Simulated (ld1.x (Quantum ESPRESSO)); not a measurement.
# A TM potential for fluorine, from input to tests

Task: generate the file, and judge it by its errors in other configurations, its logarithmic derivatives, its ghosts and its cutoff.

Method: ld1.x (Quantum ESPRESSO) 7.5, PBE, scalar-relativistic.

## (1) Starting point

Typed settings, in words:

| Property | Result |
| --- | --- |
| element | fluorine (F, Z = 9) |
| type | norm-conserving Troullier–Martins (Kleinman–Bylander form) |
| frozen core | [He] |
| valence charge | 7 |
| reference configuration | 2s2 2p5 |
| partial waves | 2s (bound): rc 0.85 bohr; 2p (bound): rc 0.85 bohr |
| local potential | all-electron potential smoothed inside 0.85 bohr (lloc = -2) |
| core correction | Bessel-smoothed model core inside 0.65 bohr |

The outer shells as boxes (Hund's rule for the drawing; the calculation is spin-unpolarised):

```
[He] core
2s [↑↓]
2p [↑↓][↑↓][↑ ]
```

The nodes and maxima of the atom's own shells, from an earlier all-electron run, set the scale for the radii.

All-electron outer shells of the reference configuration (PBE, scalar-relativistic, ld1.x):

```
shell  level (eV)  outermost node (bohr)  outermost maximum (bohr)
   1s     -663.37                      –                      0.11
   2s      -29.90                   0.24                      0.76
   2p      -11.11                      –                      0.71
```

## (2) Generation

F.in reads:

```
 &input
   title='F', zed=9., rel=1, dft='PBE', iswitch=3,
   config='[He] 2s2 2p5',
   nld=2, rlderiv=0.95, eminld=-4.0, emaxld=5.0, deld=0.02
 /
 &inputp
   pseudotype=2, tm=.true., lloc=-2, rcloc=0.85,
   nlcc=.true., new_core_ps=.true., rcore=0.65,
   file_pseudopw='F.UPF', file_wfcaegen='ae.wfc', file_wfcncgen='nc.wfc', file_beta='beta', file_chi='chi'
 /
2
2S  1  0   2.00   0.00  0.85  0.85  0.0
2P  2  1   5.00   0.00  0.85  0.85  0.0
 &test
   configts(1)='2s2 2p5'
 /
```

Started as:

```bash
ld1.x < F.in > F.out
```

The output, F.out (without the banner and most projector matrices):

```text
     Program LD1 v.7.5
     --------------------------- All-electron run ----------------------------

     F
     scalar relativistic calculation

     atomic number is  9.00
     dft =PBE   lsd =0 sic =0 latt =0  beta=0.20 tr2=1.0E-14
     Exchange-correlation= PBE
                           (   1   4   3   4   0   0   0)
     mesh =1105 r(mesh) =  99.76081 a.u. xmin = -7.00 dx = 0.01250
     1 Ry =  13.60569312 eV, c = 137.03599908

     n l     nl                  e(Ry)          e(Ha)          e(eV)
     1 0     1S 1( 2.00)       -48.7570       -24.3785      -663.3734
     2 0     2S 1( 2.00)        -2.1976        -1.0988       -29.8996
     2 1     2P 1( 5.00)        -0.8167        -0.4083       -11.1117

     final scf error:  7.2E-15 reached in  26 iterations

     Etot =    -199.489330 Ry,     -99.744665 Ha,   -2714.190601 eV

     Ekin =     199.322998 Ry,      99.661499 Ha,    2711.927537 eV
     Encl =    -477.724055 Ry,    -238.862027 Ha,   -6499.766885 eV
     Eh   =      99.339620 Ry,      49.669810 Ha,    1351.584389 eV
     Exc  =     -20.427893 Ry,     -10.213946 Ha,    -277.935642 eV

     normalization and overlap integrals

     s(1S/1S) =  1.000000  <r> =   0.1763  <r2> =    0.0420  r(max) =   0.1139
     s(2S/2S) =  1.000000  <r> =   1.0034  <r2> =    1.2282  r(max) =   0.7617
     s(2P/2P) =  1.000000  <r> =   1.1050  <r2> =    1.6384  r(max) =   0.7066

     ------------------------ End of All-electron run ------------------------

     --------------------- Generating NC pseudopotential ---------------------

      Generating local potential from pseudized AE potential:
      Matching radius rcloc =   0.8500
      Enforcing V''(0)=0 (lloc=-2)

      Local pseudo, rcloc= 0.842 Estimated cut-off energy=    43.04 Ry

      Computing core charge for nlcc:

       r > 0.66 : true rho core
      Core charge pseudized with two Bessel functions
      Integrated core pseudo-charge :   0.15

      Wfc   2S  rcut= 0.842  Using Troullier-Martins method

      Wfc   2P  rcut= 0.842  Using Troullier-Martins method

     ------------------- End of pseudopotential generation -------------------

     [... the all-electron block is printed once more ...]


     Computing logarithmic derivative in   0.94795
     Computing logarithmic derivative in   0.94795
     Computing the partial wave expansion
     R is outside the sphere for l=    0 j= 0.00
     R is outside the sphere for l=    1 j= 0.00

     ---------------------- Testing the pseudopotential ----------------------

     F
     scalar relativistic calculation

     atomic number is  9.00   valence charge is  7.00
     dft =PBE   lsd =0 sic =0 latt =0  beta=0.20 tr2=1.0E-14
     mesh =1105 r(mesh) =  99.76081 xmin = -7.00 dx = 0.01250

     n l     nl             e AE (Ry)        e PS (Ry)    De AE-PS (Ry)
     1 0     2S   1( 2.00)       -2.19758       -2.19764        0.00006
     2 1     2P   1( 5.00)       -0.81670       -0.81672        0.00002

     eps = 9.9E-15  iter =  5

     Etot =    -199.489330 Ry,     -99.744665 Ha,   -2714.190601 eV
     Etotps =   -48.455556 Ry,     -24.227778 Ha,    -659.271421 eV

     Ekin =      36.249243 Ry,      18.124621 Ha,     493.196072 eV
     Encl =    -108.291834 Ry,     -54.145917 Ha,   -1473.385457 eV
     Ehrt =      42.377760 Ry,      21.188880 Ha,     576.578799 eV
     Ecxc =      -9.351327 Ry,      -4.675664 Ha,    -127.231287 eV
     (Ecc =      -0.180931 Ry,      -0.090466 Ha,      -2.461694 eV)
     Epseu=      -9.439398 Ry,      -4.719699 Ha,    -128.429547 eV

     ---------------------- End of pseudopotential test ----------------------
```

Wall time 3 s (1 thread, shared host). (Generation and the later configuration tests together.)

Partial waves on a coarse radial grid (AE all-electron, PS pseudo):

```tsv
r (bohr)	2s AE	2s PS	2p AE	2p PS
0.042	-0.3475	0.0550	0.0313	0.0157
0.085	-0.4513	0.1121	0.1067	0.0628
0.128	-0.4073	0.1709	0.2027	0.1372
0.170	-0.2862	0.2307	0.3030	0.2300
0.212	-0.1277	0.2936	0.4014	0.3350
0.255	0.0473	0.3617	0.4954	0.4465
0.298	0.2195	0.4340	0.5800	0.5536
0.340	0.3758	0.5083	0.6523	0.6475
0.382	0.5158	0.5855	0.7145	0.7264
0.425	0.6403	0.6657	0.7679	0.7899
0.467	0.7428	0.7426	0.8104	0.8354
0.510	0.8288	0.8168	0.8447	0.8675
0.552	0.8954	0.8812	0.8699	0.8875
0.595	0.9473	0.9362	0.8881	0.8995
0.638	0.9845	0.9779	0.8996	0.9057
0.680	1.0084	1.0055	0.9051	0.9077
0.722	1.0216	1.0207	0.9057	0.9065
0.765	1.0257	1.0256	0.9021	0.9022
0.807	1.0219	1.0219	0.8950	0.8950
0.850	1.0115	1.0115	0.8847	0.8847
0.892	0.9959	0.9959	0.8722	0.8722
0.935	0.9756	0.9756	0.8573	0.8573
0.977	0.9523	0.9523	0.8411	0.8411
1.020	0.9257	0.9257	0.8232	0.8232
1.062	0.8977	0.8977	0.8048	0.8048
1.105	0.8675	0.8675	0.7852	0.7852
```

## (3) Configuration tests

F.test.in reads:

```
 &input
   title='F', zed=9., rel=1, dft='PBE', iswitch=2,
   config='[He] 2s2 2p5'
 /
 &test
   file_pseudo='F.UPF', nconf=8,
   configts(1)='2s2 2p5',
   configts(2)='2s2 2p4',
   configts(3)='2s2 2p3',
   configts(4)='2s2 2p2',
   configts(5)='2s1 2p5',
   configts(6)='2s2 2p1',
   configts(7)='2s1 2p6',
   configts(8)='2s2 2p5.3'
 /
```

Started as:

```bash
ld1.x < F.test.in > F.test.out
```

F.test.out, the pseudopotential blocks:

```text
     ---------------------- Testing the pseudopotential ----------------------

     F
     scalar relativistic calculation

     atomic number is  9.00   valence charge is  7.00
     dft =PBE   lsd =0 sic =0 latt =0  beta=0.20 tr2=1.0E-14
     mesh =1105 r(mesh) =  99.76081 xmin = -7.00 dx = 0.01250

     n l     nl             e AE (Ry)        e PS (Ry)    De AE-PS (Ry)
     1 0     2S   1( 2.00)       -2.19758       -2.19764        0.00006
     2 1     2P   1( 5.00)       -0.81670       -0.81672        0.00002

     eps = 1.7E-18  iter =  6

     Etot =    -199.489330 Ry,     -99.744665 Ha,   -2714.190600 eV
     Etotps =   -48.455557 Ry,     -24.227778 Ha,    -659.271436 eV

     Ekin =      36.249242 Ry,      18.124621 Ha,     493.196058 eV
     Encl =    -108.291834 Ry,     -54.145917 Ha,   -1473.385461 eV
     Ehrt =      42.377760 Ry,      21.188880 Ha,     576.578802 eV
     Ecxc =      -9.351327 Ry,      -4.675664 Ha,    -127.231288 eV
     (Ecc =      -0.180931 Ry,      -0.090466 Ha,      -2.461694 eV)
     Epseu=      -9.439398 Ry,      -4.719699 Ha,    -128.429547 eV

     ---------------------- End of pseudopotential test ----------------------

     ---------------------- Testing the pseudopotential ----------------------

     F
     scalar relativistic calculation

     atomic number is  9.00   valence charge is  7.00
     dft =PBE   lsd =0 sic =0 latt =0  beta=0.20 tr2=1.0E-14
     mesh =1105 r(mesh) =  99.76081 xmin = -7.00 dx = 0.01250

     n l     nl             e AE (Ry)        e PS (Ry)    De AE-PS (Ry)
     1 0     2S   1( 2.00)       -3.48292       -3.48394        0.00102
     2 1     2P   1( 4.00)       -2.08065       -2.08052       -0.00013

     eps = 7.2E-15  iter =  7

     Etot =    -198.064175 Ry,     -99.032087 Ha,   -2694.800379 eV
     Etotps =   -47.030300 Ry,     -23.515150 Ha,    -639.879831 eV
     dEtot_ae =       1.425155 Ry
     dEtot_ps =       1.425257 Ry,   Delta E=      -0.000102 Ry

     Ekin =      33.919896 Ry,      16.959948 Ha,     461.503691 eV
     Encl =     -97.926859 Ry,     -48.963429 Ha,   -1332.362789 eV
     Ehrt =      33.830092 Ry,      16.915046 Ha,     460.281856 eV
     Ecxc =      -8.322957 Ry,      -4.161479 Ha,    -113.239603 eV
     (Ecc =      -0.180931 Ry,      -0.090466 Ha,      -2.461694 eV)
     Epseu=      -8.530472 Ry,      -4.265236 Ha,    -116.062985 eV

     ---------------------- End of pseudopotential test ----------------------

     ---------------------- Testing the pseudopotential ----------------------

     F
     scalar relativistic calculation

     atomic number is  9.00   valence charge is  7.00
     dft =PBE   lsd =0 sic =0 latt =0  beta=0.20 tr2=1.0E-14
     mesh =1105 r(mesh) =  99.76081 xmin = -7.00 dx = 0.01250

     n l     nl             e AE (Ry)        e PS (Ry)    De AE-PS (Ry)
     1 0     2S   1( 2.00)       -4.99731       -4.99928        0.00196
     2 1     2P   1( 3.00)       -3.60167       -3.59953       -0.00214

     eps = 1.4E-15  iter =  9

     Etot =    -195.242940 Ry,     -97.621470 Ha,   -2656.415526 eV
     Etotps =   -44.209794 Ry,     -22.104897 Ha,    -601.504890 eV
     dEtot_ae =       4.246390 Ry
     dEtot_ps =       4.245763 Ry,   Delta E=       0.000627 Ry

     Ekin =      29.890844 Ry,      14.945422 Ha,     406.685644 eV
     Encl =     -85.232432 Ry,     -42.616216 Ha,   -1159.646308 eV
     Ehrt =      25.126141 Ry,      12.563071 Ha,     341.858569 eV
     Ecxc =      -7.064523 Ry,      -3.532262 Ha,     -96.117732 eV
     (Ecc =      -0.180931 Ry,      -0.090466 Ha,      -2.461694 eV)
     Epseu=      -6.929824 Ry,      -3.464912 Ha,     -94.285062 eV

     ---------------------- End of pseudopotential test ----------------------

     ---------------------- Testing the pseudopotential ----------------------

     F
     scalar relativistic calculation

     atomic number is  9.00   valence charge is  7.00
     dft =PBE   lsd =0 sic =0 latt =0  beta=0.20 tr2=1.0E-14
     mesh =1105 r(mesh) =  99.76081 xmin = -7.00 dx = 0.01250

     n l     nl             e AE (Ry)        e PS (Ry)    De AE-PS (Ry)
     1 0     2S   1( 2.00)       -6.70364       -6.70493        0.00129
     2 1     2P   1( 2.00)       -5.34782       -5.33817       -0.00965  !

     eps = 8.6E-16  iter =  9

     Etot =    -190.786158 Ry,     -95.393079 Ha,   -2595.777923 eV
     Etotps =   -39.758044 Ry,     -19.879022 Ha,    -540.935747 eV
     dEtot_ae =       8.703171 Ry
     dEtot_ps =       8.697513 Ry,   Delta E=       0.005659 Ry

     Ekin =      24.019189 Ry,      12.009594 Ha,     326.797714 eV
     Encl =     -70.564003 Ry,     -35.282002 Ha,    -960.072174 eV
     Ehrt =      16.967751 Ry,       8.483875 Ha,     230.858009 eV
     Ecxc =      -5.642918 Ry,      -2.821459 Ha,     -76.775808 eV
     (Ecc =      -0.180931 Ry,      -0.090466 Ha,      -2.461694 eV)
     Epseu=      -4.538063 Ry,      -2.269031 Ha,     -61.743488 eV

     ---------------------- End of pseudopotential test ----------------------

     ---------------------- Testing the pseudopotential ----------------------

     F
     scalar relativistic calculation

     atomic number is  9.00   valence charge is  7.00
     dft =PBE   lsd =0 sic =0 latt =0  beta=0.20 tr2=1.0E-14
     mesh =1105 r(mesh) =  99.76081 xmin = -7.00 dx = 0.01250

     n l     nl             e AE (Ry)        e PS (Ry)    De AE-PS (Ry)
     1 0     2S   1( 1.00)       -3.49542       -3.49465       -0.00077
     2 1     2P   1( 5.00)       -2.08974       -2.09096        0.00122

     eps = 6.9E-15  iter =  9

     Etot =    -196.660171 Ry,     -98.330085 Ha,   -2675.697933 eV
     Etotps =   -45.626742 Ry,     -22.813371 Ha,    -620.783449 eV
     dEtot_ae =       2.829159 Ry
     dEtot_ps =       2.828815 Ry,   Delta E=       0.000344 Ry

     Ekin =      38.886673 Ry,      19.443336 Ha,     529.080138 eV
     Encl =     -97.997674 Ry,     -48.998837 Ha,   -1333.326276 eV
     Ehrt =      33.757833 Ry,      16.878917 Ha,     459.298722 eV
     Ecxc =      -8.313256 Ry,      -4.156628 Ha,    -113.107617 eV
     (Ecc =      -0.180931 Ry,      -0.090466 Ha,      -2.461694 eV)
     Epseu=     -11.960318 Ry,      -5.980159 Ha,    -162.728417 eV

     ---------------------- End of pseudopotential test ----------------------

     ---------------------- Testing the pseudopotential ----------------------

     F
     scalar relativistic calculation

     atomic number is  9.00   valence charge is  7.00
     dft =PBE   lsd =0 sic =0 latt =0  beta=0.20 tr2=1.0E-14
     mesh =1105 r(mesh) =  99.76081 xmin = -7.00 dx = 0.01250

     n l     nl             e AE (Ry)        e PS (Ry)    De AE-PS (Ry)
     1 0     2S   1( 2.00)       -8.57765       -8.57313       -0.00452
     2 1     2P   1( 1.00)       -7.29740       -7.26756       -0.02984  !

     eps = 1.8E-15  iter =  7

     Etot =    -184.479831 Ry,     -92.239915 Ha,   -2509.975963 eV
     Etotps =   -33.469738 Ry,     -16.734869 Ha,    -455.378984 eV
     dEtot_ae =      15.009499 Ry
     dEtot_ps =      14.985819 Ry,   Delta E=       0.023680 Ry

     Ekin =      16.201284 Ry,       8.100642 Ha,     220.429694 eV
     Encl =     -54.189344 Ry,     -27.094672 Ha,    -737.283585 eV
     Ehrt =       9.916733 Ry,       4.958367 Ha,     134.924031 eV
     Ecxc =      -4.122402 Ry,      -2.061201 Ha,     -56.088130 eV
     (Ecc =      -0.180931 Ry,      -0.090466 Ha,      -2.461694 eV)
     Epseu=      -1.276010 Ry,      -0.638005 Ha,     -17.360994 eV

     ---------------------- End of pseudopotential test ----------------------

     ---------------------- Testing the pseudopotential ----------------------

     F
     scalar relativistic calculation

     atomic number is  9.00   valence charge is  7.00
     dft =PBE   lsd =0 sic =0 latt =0  beta=0.20 tr2=1.0E-14
     mesh =1105 r(mesh) =  99.76081 xmin = -7.00 dx = 0.01250

     n l     nl             e AE (Ry)        e PS (Ry)    De AE-PS (Ry)
     1 0     2S   1( 1.00)       -2.23280       -2.23074       -0.00207
     2 1     2P   1( 6.00)       -0.84819       -0.84859        0.00040

     eps = 9.2E-15  iter =  9

     Etot =    -198.106554 Ry,     -99.053277 Ha,   -2695.376983 eV
     Etotps =   -47.074005 Ry,     -23.537002 Ha,    -640.474465 eV
     dEtot_ae =       1.382775 Ry
     dEtot_ps =       1.381552 Ry,   Delta E=       0.001223 Ry

     Ekin =      40.751977 Ry,      20.375989 Ha,     554.458895 eV
     Encl =    -108.111440 Ry,     -54.055720 Ha,   -1470.931073 eV
     Ehrt =      42.135848 Ry,      21.067924 Ha,     573.287415 eV
     Ecxc =      -9.311317 Ry,      -4.655658 Ha,    -126.686921 eV
     (Ecc =      -0.180931 Ry,      -0.090466 Ha,      -2.461694 eV)
     Epseu=     -12.539073 Ry,      -6.269537 Ha,    -170.602781 eV

     ---------------------- End of pseudopotential test ----------------------

     ---------------------- Testing the pseudopotential ----------------------

     F
     scalar relativistic calculation

     atomic number is  9.00   valence charge is  7.00
     dft =PBE   lsd =0 sic =0 latt =0  beta=0.20 tr2=1.0E-14
     mesh =1105 r(mesh) =  99.76081 xmin = -7.00 dx = 0.01250

     n l     nl             e AE (Ry)        e PS (Ry)    De AE-PS (Ry)
     1 0     2S   1( 2.00)       -1.86725       -1.86713       -0.00012
     2 1     2P   1( 5.30)       -0.49676       -0.49675       -0.00001

     eps = 7.2E-15  iter = 10

     Etot =    -199.685554 Ry,     -99.842777 Ha,   -2716.860368 eV
     Etotps =   -48.651803 Ry,     -24.325902 Ha,    -661.941505 eV
     dEtot_ae =      -0.196224 Ry
     dEtot_ps =      -0.196246 Ry,   Delta E=       0.000022 Ry

     Ekin =      36.639788 Ry,      18.319894 Ha,     498.509710 eV
     Encl =    -110.860291 Ry,     -55.430145 Ha,   -1508.331097 eV
     Ehrt =      44.761901 Ry,      22.380950 Ha,     609.016683 eV
     Ecxc =      -9.601275 Ry,      -4.800637 Ha,    -130.632001 eV
     (Ecc =      -0.180931 Ry,      -0.090466 Ha,      -2.461694 eV)
     Epseu=      -9.591926 Ry,      -4.795963 Ha,    -130.504799 eV

     ---------------------- End of pseudopotential test ----------------------
```

Excitation and ionisation energies from 2s2 2p5, with the error of the potential. The frozen-core shift comes from a second all-electron run, not shown, with the core orbitals held at their reference shape; it is that run's ΔE less the relaxed one.

```tsv
valence configuration	charge	ΔE all-electron (eV)	error AE − PS (meV)	frozen-core shift (meV)
2s2 2p4	+1	19.390	-1.4	+0.1
2s2 2p3	+2	57.775	+8.5	+0.8
2s2 2p2	+3	118.413	+77	+4.3
2s1 2p5	+1	38.493	+4.7	+0.6
2s2 2p1	+4	204.215	+322	+15
2s1 2p6	0	18.814	+17	+0.4
2s2 2p5.3	-0.3	-2.670	+0.3	0.0
```

## (4) Scattering by logarithmic derivatives

Taken from the files of the generation run. The phase is arctan(r·u′/u) with u = r·R, unwrapped, with energies in Ry. A pole is an energy at which the radial function vanishes at the test radius. The pseudo phase is shifted by a multiple of π to meet the all-electron one at the reference energy. Levels narrower than the energy grid can be missing from the poles. The last column is the largest difference on the grid between −1 and +1 Ry.

| channel | radius (bohr) | reference (Ry) | poles AE | poles PS | window around the reference with phases within 0.05 rad (Ry) | largest difference near zero (rad) |
| --- | --- | --- | --- | --- | --- | --- |
| s | 0.95 | -2.20 | none | none | the whole range | 0.001 |
| p | 0.95 | -0.82 | none | none | the whole range | 0.002 |

Phases (rad) along the scan:

```tsv
E (Ry)	p AE	p PS	s AE	s PS
-4.00	0.803	0.804	0.284	0.283
-3.52	0.714	0.716	0.097	0.097
-3.04	0.601	0.603	-0.110	-0.111
-2.56	0.454	0.456	-0.324	-0.324
-2.08	0.266	0.267	-0.525	-0.525
-1.60	0.035	0.035	-0.702	-0.702
-1.12	-0.226	-0.226	-0.850	-0.851
-0.64	-0.486	-0.486	-0.972	-0.972
-0.16	-0.715	-0.714	-1.070	-1.071
0.32	-0.900	-0.899	-1.150	-1.151
0.80	-1.044	-1.043	-1.216	-1.217
1.28	-1.157	-1.155	-1.271	-1.273
1.76	-1.245	-1.242	-1.318	-1.319
2.24	-1.315	-1.312	-1.357	-1.359
2.72	-1.372	-1.369	-1.392	-1.394
3.20	-1.420	-1.416	-1.422	-1.425
3.68	-1.460	-1.456	-1.449	-1.451
4.16	-1.495	-1.490	-1.472	-1.475
4.64	-1.526	-1.520	-1.494	-1.497
```

## (5) Plane-wave convergence, by spherical Bessel functions

A separate test, outside the generator: the pseudo-atom's Hamiltonian at the reference potential is diagonalised in spherical Bessel functions j_l(qr) that vanish at 20 bohr, with q² up to the cutoff.

All-electron valence levels (Ry): 2s -2.1976, 2p -0.8167. The lowest levels of each channel (Ry) by cutoff; the last column sums, over occupied levels, occupation times the distance from the level at 400 Ry. A positive value at high cutoff is not a bound level.

```tsv
cutoff (Ry)	s #1	p #1	d #1	f #1	Σ f·Δε (mRy)
8	-1.9488	-0.0071	0.0806	0.1213	4551.3
25	-2.0443	-0.2455	0.0806	0.1213	3168.1
50	-2.1550	-0.5321	0.0806	0.1213	1513.7
100	-2.1943	-0.7824	0.0806	0.1213	183.5
160	-2.1966	-0.8165	0.0806	0.1213	8.3
180	-2.1976	-0.8169	0.0806	0.1213	4.3
300	-2.1984	-0.8173	0.0806	0.1213	0.5
400	-2.1985	-0.8174	0.0806	0.1213	0.0
```

The sum stays within 10 mRy from 160 Ry and within 1 mRy from 300 Ry. The sum leaves out empty levels, which can need more. Ghost test: no level below the all-electron spectrum of its channel (s, p, d, f tested).

## (6) What came out

| quantity | value |
| --- | --- |
| cutoffs for 10 and 1 mRy, occupied levels | 160 Ry and 300 Ry |
| bound ghosts | none found |
| largest test error (AE − PS) | +322 meV, for 2s2 2p1 |
| largest phase difference near zero energy, channels read | 0.002 rad |

In words: The worst unpolarised test, 2s2 2p1, is off by 322 meV on 204.2 eV; by total energies transferability rates as fair for so large an energy. That test lies far up in energy; among those under 40 eV, nearer to bonding, the largest error is 17 meV. Freezing the core alone would shift it much less, so the error comes from the pseudisation. By its cutoff, 160 Ry for the looser tolerance, it is very hard. No bound ghost shows below the valence levels. Near zero energy the phases of the channels with partial waves agree within 0.002 rad. These are tests on the free atom; a crystal test is still owed.
